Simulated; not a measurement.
# MgSi4N: a trial structure relaxed, part 2 of 3

Where does this trial cell of MgSi4N go when cell and atoms are let free?

DFT PBE, scalar-relativistic, plane waves, PAW.

### 4 Coarse relaxation

input.yaml

```yaml
crystal:
  lattice:
    - [3.63445931, 0.0, 0.0]
    - [-1.81722966, 3.14753409, 0.0]
    - [0.0, 0.0, 7.82396547]
  atoms:
    - { symbol: Mg, position: [0.0, 0.0, 0.0] }
    - { symbol: Si, position: [0.0, 0.0, 0.66306192] }
    - { symbol: Si, position: [0.0, 0.0, 0.33693808] }
    - { symbol: Si, position: [0.33333333, 0.66666667, 0.0] }
    - { symbol: Si, position: [0.66666667, 0.33333333, 0.0] }
    - { symbol: "N", position: [0.0, 0.0, 0.5] }
basis:
  ecutwfc: 420
kpoints:
  mp_grid: { grid: [6, 6, 2] }
hamiltonian:
  xc: pbe
scf:
  occupations: { method: gaussian, width: 0.1 }
  lower_state_search: "off"
output:
  forces: true
  stress: true
  eigenvalues: true
relax:
  adjacent_minimum: "off"
  f_tol: 0.04
  max_steps: 70
  cell: { stress_tol: 0.4 }
```

On the command line:

```console
dft run input.yaml --threads 1 --pin off --max-ram 2560MiB --backend cpu --events-out ev --progress --plain --runs-dir out
```

Output:

```text
Warning: RAYON_NUM_THREADS=1 ignored (pool sized by the plan → 1); use --threads N
Engine: dft, aarch64-unknown-linux-gnu
Pseudopotentials: kind: paw
Pseudopotential: Mg, paw, valence charge 10, recommended cutoff 420 eV (normal), Mg.paw
Pseudopotential: Si, paw, valence charge 4, recommended cutoff 420 eV (normal), Si.paw
Pseudopotential: N, paw, valence charge 5, recommended cutoff 420 eV (normal), N.paw
Functional definition: PBE
  parameter kappa = 0.804
  parameter beta = 0.06672455060314922
  exchange = pbe_x(kappa = kappa, mu = beta*pi^2/3)
  correlation = pbe_c(beta = beta)
Crystal: 6 atoms, lattice volume = 89.503 Å³
Basis set: ecut = 420 eV, 1743 PW (Γ), exchange–correlation on 50×50×108 points (8 copies of the dense FFT grid, shifted against one another)
Bands: 22, of which v1, the nominal top of the filled ones, is band 16 counted from 1 (15 counted from 0)
Symmetry: 24 space group operations
Space group: P6/mmm (ITA 191), of the structure as read, at distance tolerance 4.5e-5 Å
k-points: 14 of 72
Non-local potential: Mg, projectors of the file, l = 0: 3, l = 1: 2, l = 2: 1
Non-local potential: Si, projectors of the file, l = 0: 2, l = 1: 2, l = 2: 2
Non-local potential: N, projectors of the file, l = 0: 2, l = 1: 2, l = 2: 1
PAW form: soft (Blöchl's): semilocal exchange-correlation on the pseudo side does not see the compensation charge
PAW one-centre angular grid: Mg, 110 points (default); XC on 64 Gauss nodes
PAW one-centre angular grid: Si, 110 points (default); XC on 64 Gauss nodes
PAW one-centre angular grid: N, 110 points (default); XC on 64 Gauss nodes
Initial density: superposition of atomic densities (neutral atoms: chi_scale 0, normalization atom), corrected by the library's trained network
Initial wavefunctions: pseudopotential atomic-orbital guess
Functional: x = pbe(κ = 0.804, μ = 0.2195149727645171), c = pbe(β = 0.06672455060314922)
SCF iter   1: F=—  HF=-4829.149871 eV  |F-HF|=—  |Δ(HF+E_count)|=         —  Δρ=6.26e-3  dr2=2.89e-2  ethr=1.77e-3  ⟨swp⟩=6.7  Hψ=1806  notcnv=0  defer=1
preconditioner: auto → Kerker (q_TF=auto, 2.286 Å⁻¹)  [metal: Δε(μ)=0.056 eV  Ē_g=8.814 eV  σ=0.100 eV  W_gap=0.29  n_scr=22 (ndim 8)  ℏωp=18.0 eV  f_vac=0.000  D(μ)=3.26/eV (n_scr^D=36)]
SCF iter   2: F=—  HF=-4829.149692 eV  |F-HF|=—  |Δ(HF+E_count)|=   1.79e-4  Δρ=3.51e-3  dr2=1.12e-2  ethr=9.34e-5  ⟨swp⟩=1.0  Hψ=420  notcnv=0  defer=1
SCF iter   3: F=—  HF=-4829.149721 eV  |F-HF|=—  |Δ(HF+E_count)|=   2.85e-5  Δρ=9.11e-4  dr2=1.84e-3  ethr=3.60e-5  ⟨swp⟩=1.7  Hψ=404  notcnv=0  defer=1
SCF iter   4: F=—  HF=-4829.149459 eV  |F-HF|=—  |Δ(HF+E_count)|=   2.61e-4  Δρ=3.02e-4  dr2=3.00e-4  ethr=5.92e-6  ⟨swp⟩=2.0  Hψ=347  notcnv=0  defer=1
SCF iter   5: F=—  HF=-4829.149476 eV  |F-HF|=—  |Δ(HF+E_count)|=   1.68e-5  Δρ=1.63e-4  dr2=4.11e-5  ethr=9.69e-7  ⟨swp⟩=2.1  Hψ=383  notcnv=0  defer=1
SCF iter   6: F=—  HF=-4829.149605 eV  |F-HF|=—  |Δ(HF+E_count)|=   1.28e-4  Δρ=7.93e-5  dr2=8.94e-6  ethr=1.33e-7  ⟨swp⟩=2.0  Hψ=437  notcnv=0  defer=1
SCF iter   7: F=—  HF=-4829.149605 eV  |F-HF|=—  |Δ(HF+E_count)|=   3.67e-7  Δρ=1.65e-5  dr2=6.63e-7  ethr=2.88e-8  ⟨swp⟩=2.0  Hψ=399  notcnv=0  defer=1
SCF iter   8: F=-4829.149605 eV  HF=-4829.149605 eV  |F-HF|=1.63e-8  |Δ(HF+E_count)|=   1.53e-7  Δρ=3.28e-6  dr2=3.43e-8  ethr=3.23e-10  ⟨swp⟩=8.5  Hψ=1489  notcnv=0
SCF 1 converged in 8 iterations: F = -4829.149605 eV  dr2 = 3.43e-8
relax step   1: F+E_penalty+E_count = -4829.14960515 eV  Δ(F+E_penalty+E_count) = +0.000e0 eV  max|allowed force component| = 3.817e1 eV/Å  Δτ_max = 0.0000 Å  P = +104.971 GPa  Ω = 89.503 Å³  (8 SCF iters, dr2 threshold 1.00e-7 eV, accepted)
Crystal: 6 atoms, lattice volume = 100.711 Å³
Basis set: ecut = 420 eV, 1983 PW (Γ), exchange–correlation on 50×50×108 points (8 copies of the dense FFT grid, shifted against one another)
Initial density: handed on by an earlier stage of this run
Initial wavefunctions: those handed on with the density
SCF iter   1: F=—  HF=-4841.360573 eV  |F-HF|=—  |Δ(HF+E_count)|=         —  Δρ=6.80e-2  dr2=5.46e0  ethr=3.10e-3  ⟨swp⟩=7.1  Hψ=1548  notcnv=0
preconditioner: auto → LDOS  [metal: Δε(μ)=0.018 eV  Ē_g=8.851 eV  σ=0.100 eV  W_gap=0.10  n_scr=22 (ndim 8)  ℏωp=17.7 eV  f_vac=0.045  D(μ)=4.39/eV (n_scr^D=36)  β→1.0]
SCF iter   2: F=—  HF=-4839.962723 eV  |F-HF|=—  |Δ(HF+E_count)|=    1.40e0  Δρ=2.09e-2  dr2=2.54e-1  ethr=3.10e-3  ⟨swp⟩=2.9  Hψ=693  notcnv=0  defer=17
SCF iter   3: F=—  HF=-4839.972341 eV  |F-HF|=—  |Δ(HF+E_count)|=   9.62e-3  Δρ=3.39e-3  dr2=3.98e-2  ethr=8.21e-4  ⟨swp⟩=2.1  Hψ=537  notcnv=0  defer=17
SCF iter   4: F=—  HF=-4839.967522 eV  |F-HF|=—  |Δ(HF+E_count)|=   4.82e-3  Δρ=1.07e-3  dr2=2.88e-3  ethr=1.28e-4  ⟨swp⟩=1.4  Hψ=401  notcnv=0  defer=16
SCF iter   5: F=—  HF=-4839.967234 eV  |F-HF|=—  |Δ(HF+E_count)|=   2.88e-4  Δρ=2.70e-4  dr2=2.37e-4  ethr=9.29e-6  ⟨swp⟩=2.7  Hψ=466  notcnv=0  defer=16
SCF iter   6: F=—  HF=-4839.967053 eV  |F-HF|=—  |Δ(HF+E_count)|=   1.81e-4  Δρ=3.24e-5  dr2=7.99e-7  ethr=7.65e-7  ⟨swp⟩=2.1  Hψ=361  notcnv=0  defer=16
SCF iter   7: F=-4839.967053 eV  HF=-4839.967053 eV  |F-HF|=1.17e-8  |Δ(HF+E_count)|=   4.78e-7  Δρ=6.99e-6  dr2=4.00e-8  ethr=1.94e-9  ⟨swp⟩=10.6  Hψ=1581  notcnv=0
the search or the solves at the SCF's close seem to have found levels that the self-consistency loop had missed (the run counts 1). By its estimate they hold under 1e-12 electrons; where the run keeps them, the occupations were computed again with them
SCF 2 converged in 7 iterations: F = -4839.967053 eV  dr2 = 4.00e-8
relax step   2: F+E_penalty+E_count = -4839.96705328 eV  Δ(F+E_penalty+E_count) = -1.082e1 eV  max|allowed force component| = 1.341e1 eV/Å  Δτ_max = 0.1266 Å  P = +48.573 GPa  Ω = 100.711 Å³  energy of the carried Pulay correction = -7.569e-3 eV  (7 SCF iters, dr2 threshold 6.00e-7 eV, accepted)
Crystal: 6 atoms, lattice volume = 112.345 Å³
Basis set: ecut = 420 eV, 2187 PW (Γ), exchange–correlation on 50×50×108 points (8 copies of the dense FFT grid, shifted against one another)
SCF iter   1: F=—  HF=-4844.061340 eV  |F-HF|=—  |Δ(HF+E_count)|=         —  Δρ=3.00e-2  dr2=2.17e0  ethr=3.10e-3  ⟨swp⟩=6.2  Hψ=1428  notcnv=0
preconditioner: auto → LDOS  [metal: Δε(μ)=0.060 eV  Ē_g=8.553 eV  σ=0.100 eV  W_gap=0.31  n_scr=22 (ndim 8)  ℏωp=16.8 eV  f_vac=0.042  D(μ)=4.01/eV (n_scr^D=36)  β→1.0]
SCF iter   2: F=—  HF=-4843.658431 eV  |F-HF|=—  |Δ(HF+E_count)|=   4.03e-1  Δρ=1.81e-2  dr2=4.41e-1  ethr=3.10e-3  ⟨swp⟩=2.6  Hψ=674  notcnv=0  defer=11
SCF iter   3: F=—  HF=-4843.576234 eV  |F-HF|=—  |Δ(HF+E_count)|=   8.22e-2  Δρ=3.89e-3  dr2=4.44e-2  ethr=1.42e-3  ⟨swp⟩=2.0  Hψ=530  notcnv=0  defer=14
SCF iter   4: F=—  HF=-4843.568775 eV  |F-HF|=—  |Δ(HF+E_count)|=   7.46e-3  Δρ=7.43e-4  dr2=3.13e-3  ethr=1.43e-4  ⟨swp⟩=1.1  Hψ=424  notcnv=0  defer=12
SCF iter   5: F=—  HF=-4843.568375 eV  |F-HF|=—  |Δ(HF+E_count)|=   4.00e-4  Δρ=1.30e-4  dr2=2.50e-5  ethr=1.01e-5  ⟨swp⟩=2.2  Hψ=345  notcnv=0  defer=12
SCF iter   6: F=—  HF=-4843.568262 eV  |F-HF|=—  |Δ(HF+E_count)|=   1.12e-4  Δρ=4.99e-5  dr2=1.80e-6  ethr=8.07e-8  ⟨swp⟩=2.0  Hψ=502  notcnv=0  defer=12
SCF iter   7: F=-4843.568261 eV  HF=-4843.568261 eV  |F-HF|=1.08e-7  |Δ(HF+E_count)|=   1.17e-6  Δρ=1.25e-5  dr2=2.65e-7  ethr=1.94e-9  ⟨swp⟩=10.0  Hψ=1603  notcnv=0
SCF 3 converged in 7 iterations: F = -4843.568261 eV  dr2 = 2.65e-7
relax step   3: F+E_penalty+E_count = -4843.56826111 eV  Δ(F+E_penalty+E_count) = -3.601e0 eV  max|allowed force component| = 5.655e0 eV/Å  Δτ_max = 0.0598 Å  P = +24.862 GPa  Ω = 112.345 Å³  energy of the carried Pulay correction = -1.454e-2 eV  (7 SCF iters, dr2 threshold 6.00e-7 eV, accepted)
[... from here on, the SCF cycles and remarks between the steps are left out ...]
relax step   4: F+E_penalty+E_count = -4845.23884023 eV  Δ(F+E_penalty+E_count) = -1.671e0 eV  max|allowed force component| = 1.681e0 eV/Å  Δτ_max = 0.0391 Å  P = +11.019 GPa  Ω = 124.873 Å³  energy of the carried Pulay correction = -2.122e-2 eV  (7 SCF iters, dr2 threshold 6.00e-7 eV, accepted)
relax step   5: F+E_penalty+E_count = -4845.88526048 eV  Δ(F+E_penalty+E_count) = -6.464e-1 eV  max|allowed force component| = 3.342e-2 eV/Å  Δτ_max = 0.0218 Å  P = +3.304 GPa  Ω = 137.056 Å³  energy of the carried Pulay correction = -2.702e-2 eV  (7 SCF iters, dr2 threshold 6.00e-7 eV, accepted)
relax step   6: F+E_penalty+E_count = -4846.00683485 eV  Δ(F+E_penalty+E_count) = -1.216e-1 eV  max|allowed force component| = 1.771e-1 eV/Å  Δτ_max = 0.0072 Å  P = +0.646 GPa  Ω = 144.768 Å³  energy of the carried Pulay correction = -3.040e-2 eV  (6 SCF iters, dr2 threshold 6.00e-7 eV, accepted)
relax step   7: F+E_penalty+E_count = -4846.01265460 eV  Δ(F+E_penalty+E_count) = -5.820e-3 eV  max|allowed force component| = 1.422e-2 eV/Å  Δτ_max = 0.0045 Å  P = -0.152 GPa  Ω = 146.829 Å³  energy of the carried Pulay correction = -3.126e-2 eV  (6 SCF iters, dr2 threshold 6.00e-7 eV, accepted)
relax step   8: F+E_penalty+E_count = -4846.42455834 eV  Δ(F+E_penalty+E_count) = -4.119e-1 eV  max|allowed force component| = 7.827e-3 eV/Å  Δτ_max = 0.0000 Å  P = +2.158 GPa  Ω = 146.829 Å³  stress off target by 2.86e0 GPa  SCF on the basis re-selected at this cell (its energy is not comparable with the rows above)  (7 SCF iters)
relax step   9: F+E_penalty+E_count = -4846.50076289 eV  Δ(F+E_penalty+E_count) = -7.620e-2 eV  max|allowed force component| = 8.381e-3 eV/Å  Δτ_max = 0.0077 Å  P = +0.308 GPa  Ω = 155.805 Å³  energy of the carried Pulay correction = -5.020e-3 eV  (7 SCF iters, dr2 threshold 6.00e-7 eV, accepted)
relax step  10: F+E_penalty+E_count = -4846.50628354 eV  Δ(F+E_penalty+E_count) = -5.521e-3 eV  max|allowed force component| = 8.212e-3 eV/Å  Δτ_max = 0.0000 Å  P = +0.318 GPa  Ω = 155.805 Å³  stress off target by 4.13e-1 GPa  SCF on the basis re-selected at this cell (its energy is not comparable with the rows above)  (5 SCF iters)
relax step  11: F+E_penalty+E_count = -4846.50723188 eV  Δ(F+E_penalty+E_count) = -9.483e-4 eV  max|allowed force component| = 3.807e-4 eV/Å  Δτ_max = 0.0026 Å  P = -0.085 GPa  Ω = 158.208 Å³  energy of the carried Pulay correction = -1.057e-3 eV  (5 SCF iters, dr2 threshold 4.27e-7 eV, accepted)
iter 1 solved again at ethr=7.28e-7 eV; its pass at ethr=3.10e-3 eV (dr2=2.26e-4 eV) is discarded
SCF iter   1: F=—  HF=-4846.508501 eV  |F-HF|=—  |Δ(HF+E_count)|=         —  Δρ=4.27e-5  dr2=8.88e-7  ethr=7.28e-7  ⟨swp⟩=3.1  Hψ=2470  notcnv=0
preconditioner: auto → LDOS  [metal: Δε(μ)=0.103 eV  Ē_g=6.490 eV  σ=0.100 eV  W_gap=0.44  n_scr=22 (ndim 8)  ℏωp=13.5 eV  f_vac=0.093  D(μ)=4.24/eV (n_scr^D=34)  β→1.0]
SCF iter   2: F=—  HF=-4846.508416 eV  |F-HF|=—  |Δ(HF+E_count)|=   8.56e-5  Δρ=2.30e-5  dr2=7.65e-7  ethr=2.86e-9  ⟨swp⟩=2.8  Hψ=574  notcnv=0
SCF iter   3: F=—  HF=-4846.508415 eV  |F-HF|=—  |Δ(HF+E_count)|=   2.30e-7  Δρ=5.84e-6  dr2=6.62e-8  ethr=2.47e-9  ⟨swp⟩=2.0  Hψ=441  notcnv=0
SCF iter   4: F=—  HF=-4846.508416 eV  |F-HF|=—  |Δ(HF+E_count)|=   9.14e-8  Δρ=1.27e-6  dr2=4.08e-9  ethr=2.13e-10  ⟨swp⟩=2.0  Hψ=410  notcnv=0
SCF iter   5: F=-4846.508416 eV  HF=-4846.508416 eV  |F-HF|=1.83e-10  |Δ(HF+E_count)|=   4.86e-9  Δρ=4.35e-7  dr2=4.98e-10  ethr=1.24e-11  ⟨swp⟩=5.4  Hψ=1217  notcnv=0
SCF 12 converged in 5 iterations: F = -4846.508416 eV  dr2 = 4.98e-10
relax step  12: F+E_penalty+E_count = -4846.50841553 eV  Δ(F+E_penalty+E_count) = -1.184e-3 eV  max|allowed force component| = 4.618e-4 eV/Å  Δτ_max = 0.0000 Å  P = -0.082 GPa  Ω = 158.208 Å³  stress off target by 1.16e-1 GPa  SCF on the basis re-selected at this cell (its energy is not comparable with the rows above)  (5 SCF iters)
basis re-selected at this cell: Δ(F+E_penalty+E_count) = -1.184e-3 eV, ΔP = +0.003 GPa vs the last step (what re-selecting the basis moved, of the pressure what is left beyond the Pulay correction that the steps carried, after the strain that the cell walked since its last selection, with what the two solves' SCF thresholds leave and, on support functions, any second-order correction that the steps lacked; it is no measure of the basis error at this ecutwfc). This SCF's stress stands 1.16e-1 GPa from its target on what of the cell is left free (relax.cell.stress_tol is 4.00e-1 GPa) and its largest allowed force component is 4.62e-4 eV/Å (relax.f_tol is 4.00e-2 eV/Å): within both
SCF converged after 5 iterations
Free energy (F): -4846.508416 eV
Harris-Foulkes:  -4846.508416 eV  (|F-HF|=1.83e-10)
Internal energy: -4846.487207 eV  (E = F + TS)
E sigma→0 (E₀):  -4846.497811 eV
Entropy (-TS):   -0.021208 eV (-3.535 meV/atom)
Fermi energy:    3.239083 eV
--- Per-component energies (eV) ---
  E_band       = -433.803782
  E_kinetic    = 356.045224
  E_local      = -2839.157964  (includes V_loc(G=0)·N_el)
  E_nonlocal   = 246.555858
  E_hartree    = 1074.183277
  E_xc         = -304.051272
  E_vxc        = -292.350640  (∫ρ·V_xc dr)
  E_paw        = -2467.607844  (= ΣΔE_a)
  E_vpaw       = -53.263490  (= ΣTr[D̂ρ^β])
  E_aug_tail   = 0.000125  (compensation charges beyond the density's cutoff)
  E_ewald      = -912.454612
  E_smearing   = -0.021208  (= −TS)
  E_closure    = -0.000000  (closes the sum)
  Σ components = -4846.508416   (vs F -4846.508416, Δ=0.00e0)
--- Forces (eV/Å), atoms counted from 1 ---
  atom   1  Mg     0.00000000     0.00000000     0.00000000
  atom   2  Si    -0.00000000    -0.00000000     0.00046178
  atom   3  Si     0.00000000     0.00000000    -0.00046178
  atom   4  Si     0.00000000    -0.00000000    -0.00000000
  atom   5  Si    -0.00000000     0.00000000     0.00000000
  atom   6  N      0.00000000     0.00000000     0.00000000
  max |Σ_I F_I| component: 1.48e-16 eV/Å
--- Stress (GPa, compression-positive) ---
       -0.116323      -0.000000       0.000000
       -0.000000      -0.116323       0.000000
        0.000000       0.000000      -0.014355
  P = ⅓ Tr σ = -0.0823 GPa (-0.823 kbar)
--- Band table (eV; the first three rows and the last of 14) ---
  k-point 0: bands = ["-72.4348", "-39.2133", "-39.1823", "-39.1823", "-12.8449", "-7.1508", "-6.1472", "-1.7307", "-1.6271", "-0.3649", "-0.3649", "0.5262", "0.8704", "0.8704", "2.6747", "2.6747", "3.2421", "4.2116", "4.2116", "4.7575", "6.4800", "6.9306"]
  k-point 1: bands = ["-72.4348", "-39.2133", "-39.1823", "-39.1823", "-12.8441", "-7.2821", "-5.8495", "-2.8765", "-0.3535", "-0.3535", "-0.2628", "0.5264", "0.8708", "0.8708", "2.4557", "2.4557", "2.6033", "5.2658", "5.2658", "5.5327", "5.6332", "5.6532"]
  k-point 2: bands = ["-72.4348", "-39.2133", "-39.1824", "-39.1823", "-12.8377", "-6.9171", "-6.1141", "-1.8571", "-1.4855", "-1.2689", "-0.4820", "-0.4201", "0.4068", "1.8132", "2.6372", "3.4933", "3.5835", "4.0505", "4.2729", "5.6765", "5.7290", "6.2181"]
  k-point 13: bands = ["-72.4348", "-39.2133", "-39.1825", "-39.1825", "-12.8117", "-6.0464", "-4.7257", "-4.7257", "-2.6186", "-2.0011", "-0.7832", "-0.7832", "1.0539", "2.1555", "2.1555", "3.3296", "3.3296", "4.7693", "4.7693", "6.4120", "6.4265", "6.6022"]
--- Relaxed structure (9 steps of the walk, 9 accepted, 3 SCFs on fresh bases) ---
  F+E_penalty+E_count = -4846.50841553 eV   max|allowed force component| = 4.618e-4 eV/Å   (the final SCF, on the basis selected at the relaxed cell)
  cell:  # Å, volume = 158.2081 Å³
    - [4.641475520561276, 3.6865967255653224e-9, -1.982121377910746e-33]
    - [-2.3207377634733244, 4.0196357100063675, 9.910606903187955e-34]
    - [-1.145338698638509e-32, -1.3474572925158926e-33, 8.479808145669551]
  atoms:
    - { symbol: Mg, position: [8.551334686047632e-34, -1.385240414516362e-34, -1.4781280947011529e-19] }
    - { symbol: Si, position: [-4.4202285862416324e-33, -6.458789220807942e-35, 0.693006755361365] }
    - { symbol: Si, position: [-3.5416830371171064e-33, 2.617509512577211e-34, 0.3069932446386349] }
    - { symbol: Si, position: [0.3333333333333332, 0.6666666666666663, -1.4781280947011507e-19] }
    - { symbol: Si, position: [0.6666666666666666, 0.3333333333333332, -1.4781280947011546e-19] }
    - { symbol: N, position: [1.0101901341546757e-33, -1.640192638025613e-34, 0.49999999999999994] }
```

Wall time 28 s (1 thread of Arm Neoverse V2, shared host); peak memory 0.38 GiB.

The steps of the relaxation:

```csv
step,E - E(step 1) (eV/cell),largest force component (eV/Å),pressure (GPa),volume (Å³)
1,0.0000,38.1700,104.97,89.50
2,-10.8174,13.4101,48.57,100.71
3,-14.4187,5.6545,24.86,112.35
4,-16.0892,1.6810,11.02,124.87
5,-16.7357,0.0334,3.30,137.06
6,-16.8572,0.1771,0.65,144.77
7,-16.8631,0.0142,-0.15,146.83
8,-17.2750,0.0078,2.16,146.83
9,-17.3512,0.0084,0.31,155.81
10,-17.3567,0.0082,0.32,155.81
11,-17.3576,0.0004,-0.09,158.21
12,-17.3588,0.0005,-0.08,158.21
```

Step 1 is the start. Steps 8, 10, 12 each repeat the geometry before them on a plane-wave basis chosen anew, so the energy can jump there without any move.

|  | before | after | change |
| --- | --- | --- | --- |
| a (Å) | 3.634 | 4.641 | +27.7 % |
| b (Å) | 3.634 | 4.641 | +27.7 % |
| c (Å) | 7.824 | 8.480 | +8.4 % |
| volume (Å³/atom) | 14.92 | 26.37 | +76.8 % |
| shortest distance (Å) | 1.276 | 1.637 | +28.3 % |
| space group (0.01 Å) | P6/mmm | P6/mmm | same |

The run keeps the 24 symmetry operations of the start, so it could not have lowered the symmetry.

### 5 Spin check on a coarse mesh

input.yaml

```yaml
crystal:
  lattice:
    - [4.6414755206, 0.0, 0.0]
    - [-2.3207377603, 4.0196357118, 0.0]
    - [0.0, 0.0, 8.4798081457]
  atoms:
    - { symbol: Mg, position: [0.0, 0.0, 0.0] }
    - { symbol: Si, position: [0.0, 0.0, 0.6930067554] }
    - { symbol: Si, position: [0.0, 0.0, 0.3069932446] }
    - { symbol: Si, position: [0.3333333333, 0.6666666667, 0.0] }
    - { symbol: Si, position: [0.6666666667, 0.3333333333, 0.0] }
    - { symbol: "N", position: [0.0, 0.0, 0.5], spin: 1.0 }
basis:
  ecutwfc: 420
kpoints:
  mp_grid: { grid: [6, 6, 2] }
hamiltonian:
  xc: pbe
scf:
  occupations: { method: gaussian, width: 0.1 }
  lower_state_search: "off"
output:
  forces: true
  stress: true
  eigenvalues: true
  populations: true
magnetization:
  spin_polarized: true
```

On the command line:

```console
dft run input.yaml --threads 1 --pin off --max-ram 2560MiB --backend cpu --events-out ev --progress --plain --runs-dir out
```

Output, shortened:

```text
[...]
SCF converged after 19 iterations
Magnetization: -0.0000 μB (15.5000 up, 15.5000 down)
Absolute magnetization: 0.0000 μB (∫|ρ↑−ρ↓|, with the PAW one-centre terms)
Spin contamination: 0.0000 ħ² per cell (⟨S²⟩ above its minimum at these occupations)
[...]
        0.000000       0.000000      -0.014294
  P = ⅓ Tr σ = -0.0823 GPa (-0.823 kbar)
--- Band table (eV; the first three rows and the last of 28) ---
[... band rows left out ...]
[...]
--- Löwdin populations: 6 sites ---
  site symbol       q [e]    m [muB]
     0     Mg      8.5490    -0.0000
     1     Si      3.6580    -0.0000
     2     Si      3.6580    -0.0000
     3     Si      4.4562    -0.0000
     4     Si      4.4562    -0.0000
     5      N      5.7746     0.0000
  spilling = 0.014450 (of n_electrons = 31.000000)
```

Wall time 12 s (1 thread of Arm Neoverse V2, shared host); peak memory 0.41 GiB.

By site:

| atom | Löwdin electrons |
| --- | --- |
| Mg1 | 8.55 |
| Si2 | 3.66 |
| Si3 | 3.66 |
| Si4 | 4.46 |
| Si5 | 4.46 |
| N6 | 5.77 |

The Löwdin counts miss 0.45 of the 31 electrons, which the atomic orbitals do not span, so they are no charges.

The same cell is solved with trial moments on N. The largest site moment that stays is 0.00 μB and the cell's total 0.00 μB. The workflow keeps spin only above 0.25 μB on a site, so the next run goes without spin.

[end of part 2 of 3]
